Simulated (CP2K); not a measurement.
# CH5GaNO (SMILES C[O][Ga][NH2]), step by step, part 2 of 2

CP2K 2026.2. Earlier steps stand in the parts before.

**3. A short trajectory at GFN2-xTB (NVT dynamics, thermostat NOSE) (run 2)**

Contents of job.inp:

```
&GLOBAL
    PROJECT_NAME job
    RUN_TYPE MD
    PRINT_LEVEL LOW
    SEED 9399
&END

&FORCE_EVAL
    METHOD Quickstep
    &DFT
        MULTIPLICITY 2
        LSD T
        &QS
            METHOD XTB
            EPS_DEFAULT 1.0E-10
            &XTB
                GFN_TYPE TBLITE
                &TBLITE
                    METHOD GFN2
                &END
                CHECK_ATOMIC_CHARGES F
            &END
        &END
        &POISSON
            PERIODIC NONE
            POISSON_SOLVER ANALYTIC
        &END
        &SCF
            SCF_GUESS ATOMIC
            EPS_SCF 1.0E-06
            MAX_SCF 150
            ADDED_MOS 8
            &DIAGONALIZATION
                ALGORITHM STANDARD
            &END
            &MIXING
                METHOD DIRECT_P_MIXING
                ALPHA 0.4
            &END
            &SMEAR ON
                METHOD FERMI_DIRAC
                ELECTRONIC_TEMPERATURE [K] 300
            &END
        &END
        &PRINT
            &MOMENTS
                PERIODIC F
                REFERENCE COM
                MAX_MOMENT 1
            &END
            &MULLIKEN OFF
            &END
            &HIRSHFELD OFF
            &END
        &END
    &END
    &SUBSYS
        &CELL
            ABC 13.4 14.9 14
            PERIODIC NONE
        &END
        &COORD
            UNIT bohr
            C     13.8478582    17.0674243    11.3658655
            O     13.4876557    15.0866304    13.0888913
            Ga    14.0767589    12.7868375    15.4408331
            N     10.8299940    11.3590492    16.7026921
            H     13.2786387    16.4535147     9.4754912
            H     12.7034458    18.6947469    11.9253680
            H     15.8302301    17.6474115    11.2999140
            H      9.4914254    11.6214283    15.3429585
            H     10.9694010     9.4586481    16.9777833
        &END
        &TOPOLOGY
            &CENTER_COORDINATES
            &END
        &END
    &END
&END

&MOTION
    &MD
        ENSEMBLE NVT
        STEPS 30
        TIMESTEP 1
        TEMPERATURE 500
        &THERMOSTAT
            TYPE NOSE
            REGION GLOBAL
            &NOSE
                LENGTH 3
                TIMECON [fs] 50
            &END
        &END
    &END
    &PRINT
        &TRAJECTORY
            &EACH
                MD 1
            &END
        &END
        &FORCES ON
            &EACH
                MD 1
            &END
        &END
        &RESTART OFF
        &END
        &RESTART_HISTORY OFF
        &END
    &END
&END
```

Run with:

```
OMP_NUM_THREADS=1 cp2k.psmp job.inp > job.out
```

The log of the run:

```text
CP2K| version string:                                       CP2K version 2026.2
 CP2K| Input file name                                                   job.inp

 GLOBAL| Basis set file name                                           BASIS_SET
 GLOBAL| Potential file name                                           POTENTIAL
 GLOBAL| Coordinate file name                                      __STD_INPUT__
 GLOBAL| Method name                                                        CP2K
 GLOBAL| Project name                                                        job
 GLOBAL| Run type                                                             MD
 GLOBAL| FFT library                                                       FFTW3
 GLOBAL| Diagonalization library                                       ScaLAPACK
 GLOBAL| Global print level                                                  LOW
 GLOBAL| Total number of message passing processes                             1
 GLOBAL| Number of threads for this process                                    1
 GLOBAL| CPU model name                          Intel(R) Xeon(R) Platinum 8488C

 GENERATE|  Preliminary Number of Bonds generated:                             0
 GENERATE|  Achieved consistency in connectivity generation.

                  #####   #####        #     #   #     #       #
                 #     # #     #      #    ##### #     #   # #####  ####
                 #     # #           #       #   ###   #       #   #    #
                 #     #  #####     #        #   #  #  #   #   #   ######
                 #   # #       #   #         #   #   # #   #   #   #
                 #    #  #     #  #          #   #  #  # # #   #    #   #
                  #### #  #####  #           #   ###   ##  #   #     ###

                                   GFN2-xTB
                                 Version 0.0

 TOTAL NUMBERS AND MAXIMUM NUMBERS

  Total number of            - Atomic kinds:                                   5
                             - Atoms:                                          9
                             - Shell sets:                                    14
                             - Shells:                                        14
                             - Primitive Cartesian functions:                 50
                             - Cartesian basis functions:                     27
                             - Spherical basis functions:                     26

  Maximum angular momentum of the orbital basis functions:                     2

 SCF PARAMETERS         Density guess:                                    ATOMIC
                        --------------------------------------------------------
                        max_scf:                                             150
                        max_scf_history:                                       0
                        max_diis:                                              4
                        --------------------------------------------------------
                        eps_scf:                                        1.00E-06
                        eps_scf_history:                                0.00E+00
                        eps_diis:                                       1.00E-01
                        eps_eigval:                                     1.00E-05
                        --------------------------------------------------------
                        level_shift [a.u.]:                             0.000000
                        added MOs                                        14    8
                        --------------------------------------------------------
                        Mixing method:                           DIRECT_P_MIXING
                        --------------------------------------------------------
                        Smear method:                                FERMI_DIRAC
                        Electronic temperature [K]:                        300.0
                        Electronic temperature [a.u.]:                  9.50E-04
                        Accuracy threshold:                             1.00E-10
                        --------------------------------------------------------
                        No outer SCF

 MD_PAR| Molecular dynamics protocol (MD input parameters)
 MD_PAR| Ensemble type                                                       NVT
 MD_PAR| Number of time steps                                                 30
 MD_PAR| Time step [fs]                                                 1.000000
 MD_PAR| Temperature [K]                                              500.000000
 MD_PAR| Temperature tolerance [K]                                      0.000000
 MD_PAR| Print MD information every                                    1 step(s)
 MD_PAR| File type   Print frequency [steps]                          File names
 MD_PAR| Coordinates          1                                    job-pos-1.xyz
 MD_PAR| Velocities           1                                    job-vel-1.xyz
 MD_PAR| Energies             1                                       job-1.ener
 MD_PAR| Dump                20                                    job-1.restart

 ROT| Rotational analysis information
 ROT| Principal axes and moments of inertia [a.u.]
[... 75 lines left out ...]
  Repulsive potential energy:                                   0.09788195054815
[... 13 lines left out ...]
 TB_DIPOLE| Moment [Debye]          0.04568506      -0.91148244      -0.15149708
[... 62 lines left out ...]
  Total energy:                                               -12.87612566736156
[... 63 lines left out ...]
  Electrostatic energy:                                         0.04877799137716
[... 13 lines left out ...]
 TB_DIPOLE| Derivative [a.u.]       0.00018846      -0.00002901       0.00012652
[... 65 lines left out ...]
  Total energy (extrapolated to T->0):                        -12.87409134366573
[... 64 lines left out ...]
  Self-consistent dispersion energy:                           -0.00362357809071
[... 53 lines left out ...]
  Step     Update method      Time    Convergence         Total energy    Change
[... 26 lines left out ...]
 TB_DIPOLE| Dipole type                                             non-periodic
[... 64 lines left out ...]
  Non-self consistent dispersion energy:                       -0.00000086784814
[... 65 lines left out ...]
  *** SCF run converged in    10 steps ***
[... 14 lines left out ...]
 TB_DIPOLE| Ref. Point [Bohr]      13.51341795      13.45849506      14.74714161
[... 64 lines left out ...]
  Electronic entropic energy:                                  -0.00000609675931
[... 65 lines left out ...]
  Core Hamiltonian energy:                                    -13.00756804865201
[... 13 lines left out ...]
 TB_DIPOLE| Moment [a.u.]           0.02475268      -0.48278639       0.05352965
[... 64 lines left out ...]
  Fermi energy:                                                -0.35075642332421
[... 65 lines left out ...]
  Repulsive potential energy:                                   0.09871768024287
[... 13 lines left out ...]
 TB_DIPOLE| Moment [Debye]          0.06028201      -1.23321350       0.07612085
[... 65 lines left out ...]
  Total energy:                                               -12.87192058111394
[... 64 lines left out ...]
  Electrostatic energy:                                         0.05092948878290
[... 13 lines left out ...]
 TB_DIPOLE| Derivative [a.u.]       0.00000657      -0.00030424       0.00009628
[... 65 lines left out ...]
  Total energy (extrapolated to T->0):                        -12.87010422808326
[... 64 lines left out ...]
  Self-consistent dispersion energy:                           -0.00360835861171
[... 53 lines left out ...]
  Step     Update method      Time    Convergence         Total energy    Change
[... 26 lines left out ...]
 TB_DIPOLE| Dipole type                                             non-periodic
[... 63 lines left out ...]
  Non-self consistent dispersion energy:                       -0.00000086917401
[... 65 lines left out ...]
  *** SCF run converged in    10 steps ***
[... 14 lines left out ...]
 TB_DIPOLE| Ref. Point [Bohr]      13.51341795      13.45849506      14.74714161
[... 64 lines left out ...]
  Electronic entropic energy:                                  -0.00000917377710
[... 65 lines left out ...]
  Core Hamiltonian energy:                                    -13.00635761346452
[... 13 lines left out ...]
 TB_DIPOLE| Moment [a.u.]           0.09302559      -0.47253875       0.00610285
[... 64 lines left out ...]
  Fermi energy:                                                -0.34827459370754
[... 65 lines left out ...]
  Repulsive potential energy:                                   0.09764885199626
[... 13 lines left out ...]
 TB_DIPOLE| Moment [Debye]          0.24168861      -1.20163121       0.01923292
[... 65 lines left out ...]
  Total energy:                                               -12.86783627652359
[... 64 lines left out ...]
  Electrostatic energy:                                         0.05255857126656
[... 13 lines left out ...]
 TB_DIPOLE| Derivative [a.u.]       0.00025861      -0.00002356       0.00021541
[... 65 lines left out ...]
  Total energy (extrapolated to T->0):                        -12.86707260909846
[... 64 lines left out ...]
  Self-consistent dispersion energy:                           -0.00360415185779
[... 53 lines left out ...]
  Step     Update method      Time    Convergence         Total energy    Change
[... 26 lines left out ...]
 TB_DIPOLE| Dipole type                                             non-periodic
[... 64 lines left out ...]
  Non-self consistent dispersion energy:                       -0.00000093914160
[... 66 lines left out ...]
  *** SCF run converged in    11 steps ***
[... 14 lines left out ...]
 TB_DIPOLE| Ref. Point [Bohr]      13.51341795      13.45849506      14.74714161
 TB_DIPOLE| Moment [a.u.]           0.13601039      -0.52932855       0.10135404
 TB_DIPOLE| Moment [Debye]          0.34570390      -1.34541884       0.25761625
 TB_DIPOLE| Derivative [a.u.]       0.00004572      -0.00001444       0.00003352

 ENERGY| Total FORCE_EVAL ( QS ) energy [hartree]            -12.868355338806802

 MD| ***************************************************************************
 MD| Step number                                                              29
 MD| Time [fs]                                                         29.000000
 MD| Conserved quantity [hartree]                            -0.128592775245E+02
 MD| ---------------------------------------------------------------------------
 MD|                                          Instantaneous             Averages
 MD| CPU time per MD step [s]                      0.046774             0.047113
 MD| Energy drift per atom [K]           0.276384091491E+01   0.308278604365E+01
 MD| Potential energy [hartree]         -0.128683553388E+02  -0.128702638048E+02
 MD| Kinetic energy [hartree]            0.116970425804E-01   0.119037447123E-01
 MD| Temperature [K]                             351.774238           357.990552
 MD| ***************************************************************************
 MD| Estimated peak process memory after this step [MiB]                     192

 --------------------------
 MD STEP:           30 / 30
 --------------------------

 Extrapolation method: ASPC

 Spin 1

 Number of electrons:                                                         12
 Number of occupied orbitals:                                                 12
 Number of molecular orbitals:                                                26

 Spin 2

 Number of electrons:                                                         11
 Number of occupied orbitals:                                                 12
 Number of molecular orbitals:                                                19

 Number of orbital functions:                                                 26
 Number of independent orbital functions:                                     26

 SCF WAVEFUNCTION OPTIMIZATION

  Step     Update method      Time    Convergence         Total energy    Change
  ------------------------------------------------------------------------------
     1 TBLite/Diag 0.40E+00    0.0     0.00985300       -12.8679346581 -1.29E+01
     2 TBLite/Diag 0.40E+00    0.0     0.00317620       -12.8679404913 -5.83E-06
     3 TBLite/Diag 0.40E+00    0.0     0.00502132       -12.8679251978  1.53E-05
     4 TBLite/Diag 0.40E+00    0.0     0.00444289       -12.8679431945 -1.80E-05
     5 TBLite/Diag 0.40E+00    0.0     0.00066423       -12.8679436466 -4.52E-07
     6 TBLite/Diag 0.40E+00    0.0     0.00008863       -12.8679436594 -1.28E-08
     7 TBLite/Diag 0.40E+00    0.0     0.00000597       -12.8679436597 -2.77E-10
     8 TBLite/Diag 0.40E+00    0.0     0.00001224       -12.8679436598 -1.23E-10
     9 TBLite/Diag 0.40E+00    0.0     0.00000235       -12.8679436598 -1.80E-11
    10 TBLite/Diag 0.40E+00    0.0     0.00000153       -12.8679436598 -2.95E-12
    11 TBLite/Diag 0.40E+00    0.0     0.00000051       -12.8679436598 -1.55E-13

  *** SCF run converged in    11 steps ***

  Core Hamiltonian energy:                                    -13.00389989679236
  Repulsive potential energy:                                   0.09147114265874
  Electrostatic energy:                                         0.05223157250494
  Self-consistent dispersion energy:                           -0.00362092245474
  Non-self consistent dispersion energy:                       -0.00000072280298
  Correction for halogen bonding:                               0.00000000000000
  Electronic entropic energy:                                  -0.00000918343074
  Fermi energy:                                                -0.35101906392664

  Total energy:                                               -12.86794365982770
  Total energy (extrapolated to T->0):                        -12.86793906811233

 TB_DIPOLE| Dipole type                                             non-periodic
 TB_DIPOLE| Ref. Point [Bohr]      13.51341795      13.45849506      14.74714161
 TB_DIPOLE| Moment [a.u.]           0.14311304      -0.53790125       0.11688591
 TB_DIPOLE| Moment [Debye]          0.36375704      -1.36720847       0.29709431
 TB_DIPOLE| Derivative [a.u.]      -0.00001065      -0.00005084       0.00000521

 ENERGY| Total FORCE_EVAL ( QS ) energy [hartree]            -12.867943659827702

 MD| ***************************************************************************
 MD| Step number                                                              30
 MD| Time [fs]                                                         30.000000
 MD| Conserved quantity [hartree]                            -0.128592341980E+02
 MD| ---------------------------------------------------------------------------
 MD|                                          Instantaneous             Averages
 MD| CPU time per MD step [s]                      0.045813             0.047070
 MD| Energy drift per atom [K]           0.428399756285E+01   0.312282642762E+01
 MD| Potential energy [hartree]         -0.128679436598E+02  -0.128701864666E+02
 MD| Kinetic energy [hartree]            0.114899003717E-01   0.118899499010E-01
 MD| Temperature [K]                             345.544690           357.575690
 MD| ***************************************************************************
 MD| Estimated peak process memory after this step [MiB]                     192

 MEMORY| Estimated peak process memory [MiB]                                 192

 -------------------------------------------------------------------------------
 -                                                                             -
 -                                T I M I N G                                  -
 -                                                                             -
 -------------------------------------------------------------------------------
 SUBROUTINE                       CALLS  ASD         SELF TIME        TOTAL TIME
                                MAXIMUM       AVERAGE  MAXIMUM  AVERAGE  MAXIMUM
 CP2K                                 1  1.0    0.004    0.004    1.425    1.425
 qs_mol_dyn_low                       1  2.0    0.004    0.004    1.417    1.417
 qs_forces                           31  4.0    0.003    0.003    1.341    1.341
 velocity_verlet                     30  3.0    0.004    0.004    1.290    1.290
 qs_energies                         31  5.0    0.002    0.002    1.264    1.264
 scf_env_do_scf                      31  6.0    0.001    0.001    0.983    0.983
 scf_env_do_scf_inner_loop          320  7.0    0.081    0.081    0.981    0.981
 qs_scf_new_mos                     320  8.0    0.004    0.004    0.727    0.727
 cp_dbcsr_plus_fm_fm_t              764  9.8    0.006    0.006    0.434    0.434
 calculate_dm_sparse                702  9.0    0.003    0.003    0.401    0.401
 dbcsr_multiply_generic            1044 11.0    0.022    0.022    0.392    0.392
 make_m2s                          2088 12.0    0.012    0.012    0.213    0.213
 copy_dbcsr_to_fm                  1530  9.6    0.009    0.009    0.203    0.203
 init_scf_run                        31  6.0    0.000    0.000    0.199    0.199
 dbcsr_complete_redistribute       3337 11.2    0.083    0.083    0.192    0.192
 -------------------------------------------------------------------------------

 -------------------------------------------------------------------------------
```

It took 2.5 s on 1 thread of Intel Xeon Platinum 8488C (Sapphire Rapids), shared host; peak memory 0.19 GiB.

Steps, from the record of the run:

```tsv
step	potential energy change (eV)	largest force (eV/Å)	temperature (K)
0	0.0000	0.0234	500
2	0.0524	1.3164	453
4	0.0737	1.3506	435
6	0.1011	1.2662	411
8	0.1454	1.3962	370
10	0.1233	1.1672	399
12	0.1321	1.3816	396
14	0.1814	1.5607	351
16	0.1959	1.6873	339
18	0.2467	1.7536	292
20	0.2741	1.8914	268
22	0.2486	1.7212	301
24	0.2536	1.6340	304
26	0.2563	1.5263	309
28	0.2254	1.3695	350
30	0.2403	1.2434	346
```

**4. Outcome**

What follows sums up all 2 parts.

| quantity | value |
| --- | --- |
| run 1, GFN2-xTB: total energy at the end | -12.87677 Eh |
| run 1, GFN2-xTB: dipole moment (from atomic charges alone) | 0.93 D |
| run 2, GFN2-xTB: potential energy of the last frame | -12.86794 Eh |

In words: The dipole (run 1, GFN2-xTB) comes from point charges on the atoms alone, without atomic dipoles, so it is partial. The optimisation (run 1, GFN2-xTB) took 3 steps and changed the energy by -0.001 eV. The run spans only 30 fs, so it is not equilibrated: the temperature averages 314 K over its second half, against 500 K at the start, as kinetic energy flows into the vibrations of a start near a minimum.
